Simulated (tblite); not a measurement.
# GFN2-xTB run of Si2H2Cl2F2 (SMILES F[SiH2][Si](F)(Cl)Cl)

What is the energy change on altering one bond length of Si2H2Cl2F2 at GFN2-xTB? Input form: a Python script.

The calculation is run with tblite 0.8.0.

3 further runs of the same task are left out: 3 set aside as unsound or not needed.

## (1) The molecule

Si2H2Cl2F2 has 8 atoms, charge 0, and is taken as a singlet. As SMILES, `F[SiH2][Si](F)(Cl)Cl`. Geometry: a rough force-field guess. This is one conformer, not always the lowest.

Bond lengths: F1–Si2 1.557 Å, Si2–Si3 2.293 Å, Si3–F4 1.698 Å, Si3–Cl5 2.068 Å, Si3–Cl6 2.054 Å, Si2–H7 1.487 Å, Si2–H8 1.488 Å. Some angles: F1–Si2–Si3 111.9°, Si2–Si3–F4 112.2°, Si2–Si3–Cl5 112.6°, Si2–Si3–Cl6 113.4°, F4–Si3–Cl5 105.6°, F4–Si3–Cl6 107.3°, Cl5–Si3–Cl6 105.2°, F1–Si2–H7 109.8°, F1–Si2–H8 107.2°, Si3–Si2–H7 110.5°.

## (2) Energy and one-electron properties at GFN2-xTB

Contents of run.py:

```python
import json
import numpy as np
from tblite.interface import Calculator

symbols = ["F", "Si", "Si", "F", "Cl", "Cl", "H", "H"]
numbers = np.array([9, 14, 14, 9, 17, 17, 1, 1])
positions = np.array([  # bohr
    [-3.873372, -1.551843, -1.073931],
    [-1.535214, -1.572252, 0.710915],
    [1.448286, 1.328666, -0.496053],
    [4.067069, 1.213393, 1.355501],
    [2.715914, 0.751166, -4.147004],
    [0.152123, 4.987554, -0.436716],
    [-2.354599, -1.100954, 3.356909],
    [-0.445597, -4.163445, 0.624743],
])

tb = Calculator("GFN2-xTB", numbers, positions, charge=0, uhf=0)
tb.add("bond-orders")
tb.add("molecular-multipoles")
result = tb.singlepoint()

thr = 0.2
print(f"Total energy: {result.get('energy') * 627.5095:.8f} kcal/mol")
eps = np.atleast_2d(result.get("orbital-energies")) * 27.211386
occ = np.atleast_2d(result.get("orbital-occupations"))
filled = occ.sum(axis=0) if eps.shape[0] == 1 else occ[0]
homo = np.nonzero(filled > 0.5)[0].max()
print("  MO   occupation   energy/eV")
for i in range(max(0, homo - 4), min(eps.shape[1], homo + 5)):
    print(f"{i + 1:4d} {filled[i]:10.4f} {eps[0, i]:12.4f}")
mu = result.get("dipole") * 2.541746
print(f"|mu|: {np.linalg.norm(mu):.4f} D, components " + " ".join(f"{c:.4f}" for c in mu))
q = result.get("charges")
print("atom     charge    atomic energy/Eh")
for i, (s, e) in enumerate(zip(symbols, result.get("energies"))):
    print(f"{s:<2}{i + 1:<3} {q[i]:9.4f} {e:14.6f}")
bo = result.get("bond-orders")
bo = bo[..., 0] if bo.ndim == 3 else bo
print("Wiberg-Mayer bond orders above {}:".format(thr))
for i in range(len(symbols)):
    for k in range(i):
        if bo[i, k] > thr:
            print(f"  {symbols[k]}{k + 1}-{symbols[i]}{i + 1}  {bo[i, k]:.3f}")
print("traceless quadrupole (xx xy yy xz yz zz, e bohr^2):", np.round(result.get("quadrupole"), 4))
out = {k: np.asarray(result.get(k)).tolist() for k in ("energy", "gradient", "charges", "dipole", "orbital-energies", "orbital-occupations", "bond-orders", "energies", "quadrupole")}
out.update(symbols=symbols, positions=(positions * 0.529177210903).tolist())
json.dump(out, open("results.json", "w"))
```

Command:

```console
$ python run.py
```

Output:

```text
------------------------------------------------------------
  cycle        total energy    energy error   density error
------------------------------------------------------------
      1     -22.84983822240  -2.2906385E+01   3.1466369E-01
      2     -23.19704521731  -3.4720699E-01   1.8651895E-01
      3     -23.23562731685  -3.8582100E-02   8.9368566E-02
      4     -23.22167633703   1.3950980E-02   7.7224580E-02
      5     -23.24378059662  -2.2104260E-02   2.3990056E-02
      6     -23.24434300659  -5.6240997E-04   9.5933500E-03
      7     -23.24444218986  -9.9183268E-05   5.9449169E-03
      8     -23.24448308502  -4.0895161E-05   4.5101657E-03
      9     -23.24453799827  -5.4913252E-05   2.0877653E-03
     10     -23.24454153370  -3.5354245E-06   1.0994198E-03
     11     -23.24453709341   4.4402886E-06   1.4114218E-03
     12     -23.24454556565  -8.4722419E-06   2.5244121E-04
     13     -23.24454566571  -1.0005962E-07   1.1886542E-04
     14     -23.24454571512  -4.9409842E-08   6.3672266E-05
     15     -23.24454572479  -9.6759045E-09   2.0424383E-05
     16     -23.24454572544  -6.4847683E-10   1.0397462E-05
------------------------------------------------------------

 total:                                   0.006 sec
Total energy: -14586.17326590 kcal/mol
  MO   occupation   energy/eV
  15     2.0000     -12.4745
  16     2.0000     -12.4012
  17     2.0000     -12.2316
  18     2.0000     -12.0554
  19     2.0000     -11.3499
  20     0.0000      -6.6132
  21     0.0000      -6.5425
  22     0.0000      -5.6557
  23     0.0000      -4.7439
|mu|: 1.7516 D, components -1.1068 -1.0733 0.8313
atom     charge    atomic energy/Eh
F 1     -0.2223      -4.736961
Si2      0.4925      -1.766487
Si3      0.5515      -1.730637
F 4     -0.2741      -4.760876
Cl5     -0.2152      -4.634314
Cl6     -0.2041      -4.629927
H 7     -0.0629      -0.492613
H 8     -0.0654      -0.492730
Wiberg-Mayer bond orders above 0.2:
  F1-Si2  1.198
  Si2-Si3  0.741
  Si3-F4  1.067
  Si3-Cl5  1.107
  Si3-Cl6  1.123
  Si2-H7  0.893
  Si2-H8  0.894
traceless quadrupole (xx xy yy xz yz zz, e bohr^2): [-3.7076 -3.2701  2.3185 -5.3129 -1.5581  1.3891]
```

Run time: 0.12 s. Hardware: 1 thread of Arm Neoverse V2, shared host.

Atomic charges (e):

| atom | Mulliken |
| --- | --- |
| F1 | -0.222 |
| Si2 | +0.492 |
| Si3 | +0.552 |
| F4 | -0.274 |
| Cl5 | -0.215 |
| Cl6 | -0.204 |
| H7 | -0.063 |
| H8 | -0.065 |

## (3) The distorted shape at the same level

Contents of script.py:

```python
"""GFN2-xTB solvation energies"""
import json
import numpy as np
from tblite.interface import Calculator
from tblite.interface import symbols_to_numbers

geometry = """
F     -2.544392    -0.816882    -0.945926
Si    -0.812400    -0.832000     0.376200
Si     0.766400     0.703100    -0.262500
F      2.152200     0.642100     0.717300
Cl     1.437200     0.397500    -2.194500
Cl     0.080500     2.639300    -0.231100
H     -1.246000    -0.582600     1.776400
H     -0.235800    -2.203200     0.330600
"""
lines = [l.split() for l in geometry.strip().splitlines()]
symbols = [l[0] for l in lines]
numbers = np.array(symbols_to_numbers(symbols))
positions = np.array([l[1:4] for l in lines], float) / 0.529177210903

def energy(solvent=None):
    xtb = Calculator("GFN2-xTB", numbers, positions, charge=0, uhf=0)
    xtb.set("verbosity", 0)
    if solvent:
        xtb.add("gbsa-solvation", solvent)
    return xtb.singlepoint()

res = energy()
solvents = ["toluene", "acetonitrile", "ether", "thf", "chcl3", "dmso"]
runs = [energy(s) for s in solvents]
print(f"gas phase: E = {res.get('energy'):.8f} Eh, dipole {np.linalg.norm(res.get('dipole')) * 2.541746:.3f} D")
print("solvent          dG(solv)/eV   dipole/D")
for s, x in zip(solvents, runs):
    print(f"{s:<14} {(x.get('energy') - res.get('energy')) * 27.211386:12.4f} {np.linalg.norm(x.get('dipole')) * 2.541746:12.3f}")
out = {k: np.asarray(res.get(k)).tolist() for k in ("energy", "gradient", "charges", "dipole", "orbital-energies", "orbital-occupations")}
out.update(symbols=symbols, positions=(positions * 0.529177210903).tolist(), state_energies=[float(x.get("energy")) for x in runs], state_dipoles=[float(np.linalg.norm(x.get("dipole"))) for x in runs])
json.dump(out, open("results.json", "w"))
```

Command:

```console
$ python script.py
```

Output:

```text
gas phase: E = -23.18248602 Eh, dipole 3.175 D
solvent          dG(solv)/eV   dipole/D
toluene             -0.3544        3.719
acetonitrile        -0.2740        3.847
ether               -0.3873        3.814
thf                 -0.4090        3.948
chcl3               -0.4491        3.887
dmso                -0.3510        3.847
```

It took 0.16 s on 1 thread of Arm Neoverse V2, shared host.

Atomic charges (e):

| atom | Mulliken |
| --- | --- |
| F1 | -0.412 |
| Si2 | +0.534 |
| Si3 | +0.552 |
| F4 | -0.264 |
| Cl5 | -0.193 |
| Cl6 | -0.182 |
| H7 | -0.018 |
| H8 | -0.018 |

## (4) Summary of results

At GFN2-xTB:

| quantity | value |
| --- | --- |
| first shape: total energy | -23.24455 Eh |
| first shape: dipole moment | 1.75 D |
| first shape: HOMO energy | -11.35 eV |
| first shape: LUMO energy | -6.61 eV |
| first shape: HOMO–LUMO gap | 4.74 eV |
| first shape: largest force on an atom | 2.575 eV/Å |
| distorted shape: total energy | -23.18249 Eh |
| distorted shape: dipole moment | 3.17 D |
| distorted shape: HOMO energy | -11.73 eV |
| distorted shape: LUMO energy | -8.41 eV |
| distorted shape: HOMO–LUMO gap | 3.32 eV |
| distorted shape: largest force on an atom | 3.440 eV/Å |
| energy change with the F1–Si2 bond stretched from 1.557 to 2.179 Å | 1.689 eV |

With the F1–Si2 bond stretched from 1.557 to 2.179 Å the energy rises by 1.69 eV (163 kJ/mol). The first shape isn't relaxed at this level, so the change isn't measured from a minimum. The largest force (first shape) is 2.57 eV/Å: the shape isn't a stationary point for this species at this level.
